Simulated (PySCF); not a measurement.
**One shape, several levels: quartet B5**

Aim: a comparison of 5 runs (UHF/STO-3G, UHF/3-21G, UB3LYP/6-31G*, UB2PLYP/aug-cc-pVDZ, USCS-MP2/aug-cc-pVDZ) of quartet B5. 

The calculation is run with PySCF 2.14.0.

1 further run of the same task is left out (set aside as unsound or not needed).

### 1 The system as given

The species is B5 (5 atoms), meant as a quartet with charge 0. SMILES of the parent species: `[B][B][B][B][B]`. Geometry: relaxed at GFN2-xTB. This is one conformer, not always the lowest. That shape belongs to the parent species and isn't relaxed for this state.

Bond lengths: B1–B2 1.428 Å, B2–B3 1.518 Å, B3–B4 1.518 Å, B4–B5 1.428 Å. Angles: B1–B2–B3 179.9°, B2–B3–B4 179.9°, B3–B4–B5 179.8°.

### 2 The energy at UHF/STO-3G (run 1)

File job.py:

```python
from pyscf import gto

molecule = gto.M(
    atom='''
B     -2.255650     1.468610    -1.197170
B     -1.163240     0.755220    -0.616760
B     -0.000290    -0.001280    -0.000880
B      1.161970    -0.757290     0.616180
B      2.257220    -1.465250     1.198630
''',
    spin=3,
    charge=0,
    max_memory=1860,
    basis='sto-3g',
    verbose=3,
)

mf = molecule.UHF()
mf.conv_tol = 1e-10
mf.kernel()
if not mf.converged:
    mf = mf.newton().run(mf.mo_coeff, mf.mo_occ)

e_final = mf.e_tot
print(f'total energy: {e_final:.8f} hartree')
```

Command:

```
$ OMP_NUM_THREADS=1 python job.py
```

The program printed:

```text
WARN: HOMO -0.0379031691464653 >= LUMO -0.0724677418295261

SCF not converged.
SCF energy = -121.263761193977 after 50 cycles  <S^2> = 5.6965525  2S+1 = 4.8771108
converged SCF energy = -121.263761102806  <S^2> = 5.6968354  2S+1 = 4.8772268
total energy: -121.26376110 hartree
```

It took 1.2 s on 1 thread of Arm Neoverse V1, shared host; peak memory 0.11 GiB.

### 3 A single-point energy at UHF/3-21G (run 2)

File input.py:

```python
from pyscf import gto, scf

mol = gto.Mole()
mol.atom = [
    ('B', (-2.255650, 1.468610, -1.197170)),
    ('B', (-1.163240, 0.755220, -0.616760)),
    ('B', (-0.000290, -0.001280, -0.000880)),
    ('B', (1.161970, -0.757290, 0.616180)),
    ('B', (2.257220, -1.465250, 1.198630)),
]
mol.verbose = 3
mol.charge = 0
mol.spin = 3
mol.basis = '3-21g'
mol.max_memory = 1860
mol.build()

myscf = scf.UHF(mol)
myscf.conv_tol = 1e-10
myscf.kernel()
if not myscf.converged:
    myscf = myscf.newton().run(myscf.mo_coeff, myscf.mo_occ)

energy = myscf.e_tot
print('E(%s) = %.9f' % ('HF', energy))
```

Command:

```
$ OMP_NUM_THREADS=1 python input.py
```

The program printed:

```text
WARN: HOMO -0.122899369445063 >= LUMO -0.146127267936982

SCF not converged.
SCF energy = -122.232016159396 after 50 cycles  <S^2> = 5.2896959  2S+1 = 4.7073117
converged SCF energy = -122.233074465465  <S^2> = 5.5856383  2S+1 = 4.8314132
E(HF) = -122.233074465
```

Wall time 2 s (1 thread of Arm Neoverse V1, shared host); peak memory 0.12 GiB.

### 4 A single-point energy at UB3LYP/6-31G(d) (spherical functions) (run 3)

File input.py:

```python
from pyscf import gto, dft

mol = gto.Mole()
mol.atom = '''
B     -4.262561     2.775271    -2.262323
B     -2.198205     1.427159    -1.165507
B     -0.000548    -0.002419    -0.001663
B      2.195805    -1.431071     1.164411
B      4.265528    -2.768921     2.265082
'''
mol.basis = '6-31g*'
mol.unit = 'bohr'
mol.max_memory = 1860
mol.spin = 3
mol.verbose = 4
mol.charge = 0
mol.build()

mf = dft.UKS(mol)
mf.xc = 'b3lyp'
mf.conv_tol = 1e-10
mf.grids.level = 5
mf.kernel()
if not mf.converged:
    mf = mf.newton().run(mf.mo_coeff, mf.mo_occ)

e_tot = mf.e_tot
print(f'total energy: {e_tot:.8f} hartree')
```

Command:

```
$ OMP_NUM_THREADS=1 python input.py
```

The program printed:

```text
PySCF version 2.14.0

[INPUT] num. atoms = 5
[INPUT] num. electrons = 25
[INPUT] charge = 0
[INPUT] spin (= nelec alpha-beta = 2S) = 3
[INPUT] symmetry False subgroup None
[INPUT] Mole.unit = bohr
[INPUT] Symbol           X                Y                Z      unit          X                Y                Z       unit  Magmom
[INPUT]  1 B     -2.255650141356   1.468610167327  -1.197169775340 AA   -4.262561000000   2.775271000000  -2.262323000000 Bohr   0.0
[INPUT]  2 B     -1.163239990930   0.755220019159  -0.616759743568 AA   -2.198205000000   1.427159000000  -1.165507000000 Bohr   0.0
[INPUT]  3 B     -0.000289989112  -0.001280079673  -0.000880021702 AA   -0.000548000000  -0.002419000000  -0.001663000000 Bohr   0.0
[INPUT]  4 B      1.161969965624  -0.757290160408   0.616179765345 AA    2.195805000000  -1.431071000000   1.164411000000 Bohr   0.0
[INPUT]  5 B      2.257220210141  -1.465249892038   1.198629775265 AA    4.265528000000  -2.768921000000   2.265082000000 Bohr   0.0

[... 41 lines left out ...]
WARN: HOMO -0.212786346449295 >= LUMO -0.222334811341463
[... 4 lines left out ...]
WARN: beta  nocc = 11  HOMO -0.160263284247561 >= LUMO -0.160263256300024
[... 1 line left out ...]
WARN: HOMO -0.160263284247561 >= LUMO -0.160263256300024
[... 78 lines left out ...]
converged SCF energy = -123.812946925647  <S^2> = 3.89293  2S+1 = 4.0708378
total energy: -123.81294693 hartree
```

Run time: 53 s. Hardware: 1 thread of Arm Neoverse V1, shared host; peak memory 0.36 GiB.

Run 4 isn't shown in full; the table further down has it.

### 5 The energy at USCS-MP2/aug-cc-pVDZ (run 5)

File job.py:

```python
from pyscf import gto, mp

molecule = gto.Mole()
molecule.atom = '''
B   -2.255650   1.468610  -1.197170
B   -1.163240   0.755220  -0.616760
B   -0.000290  -0.001280  -0.000880
B    1.161970  -0.757290   0.616180
B    2.257220  -1.465250   1.198630
'''
molecule.basis = 'aug-cc-pvdz'
molecule.spin = 3
molecule.max_memory = 1860
molecule.charge = 0
molecule.verbose = 3
molecule.build()

mf = molecule.UHF()
mf.conv_tol = 1e-10
mf.kernel()
if not mf.converged:
    mf = mf.newton().run(mf.mo_coeff, mf.mo_occ)

pt = mp.MP2(mf, frozen=5).run()
energy = mf.e_tot + 1.2 * pt.e_corr_os + pt.e_corr_ss / 3
print('E = %.10f Eh' % energy)
```

Command:

```
$ OMP_NUM_THREADS=1 python job.py
```

The program printed:

```text
WARN: HOMO -0.125354347267517 >= LUMO -0.148832125580658

SCF not converged.
SCF energy = -122.930064447724 after 50 cycles  <S^2> = 5.393452  2S+1 = 4.7511902
converged SCF energy = -122.933836352493  <S^2> = 5.7006163  2S+1 = 4.878777
E(UMP2) = -123.222694269344  E_corr = -0.288857916851429
E(SCS-UMP2) = -123.196013810278  E_corr = -0.262177457785117
E = -123.1960138103 Eh
```

Wall time 32 s (1 thread of Arm Neoverse V1, shared host); peak memory 0.34 GiB.

### 6 Overview of the runs

```tsv
run	level	integration grid	frozen core orbitals	energy (Eh)	dipole moment (D) of the reference	HOMO energy (eV)	LUMO energy (eV)	wall time
1	UHF/STO-3G	–	–	-121.263761	0.00	-6.99	-0.66	1.2 s
2	UHF/3-21G	–	–	-122.233074	0.00	-9.81	-4.62	2 s
3	UB3LYP/6-31G* (spherical functions)	5	–	-123.812947	0.00	-6.06	-4.79	53 s
4	UB2PLYP/aug-cc-pVDZ	5	5	-123.603294	0.01	-7.24	-6.26	5.1 min
5	USCS-MP2/aug-cc-pVDZ	–	5	-123.196014	0.00	-9.92	-4.22	32 s
```

### 7 What came out

| quantity | value |
| --- | --- |
| run 5: total energy | -123.19601 Eh |
| run 5: dipole moment (Hartree–Fock density) | 0.00 D |
| run 5: HOMO energy (Hartree–Fock orbitals) (highest over α and β) | -9.92 eV |
| run 5: LUMO energy (Hartree–Fock orbitals) (lowest over α and β) | -4.22 eV |
| run 5: correlation energy (5 core orbitals frozen) | -262.2 mEh |
| run 5: ⟨S²⟩ of the reference determinant | 5.701 |

**Reading.** Totals of different functionals can't be ranked against each other. In run 1 the basis is minimal, so the values are rough. Spin contamination of the reference: run 5 ⟨S²⟩ = 5.70, run 1 ⟨S²⟩ = 5.70, run 2 ⟨S²⟩ = 5.59, run 4 ⟨S²⟩ = 4.58, run 3 ⟨S²⟩ = 3.89. Where it is this large, the reference is a mixture of spin states, and values that rest on it are in doubt. All runs together took 6.6 min, the longest 5.1 min.
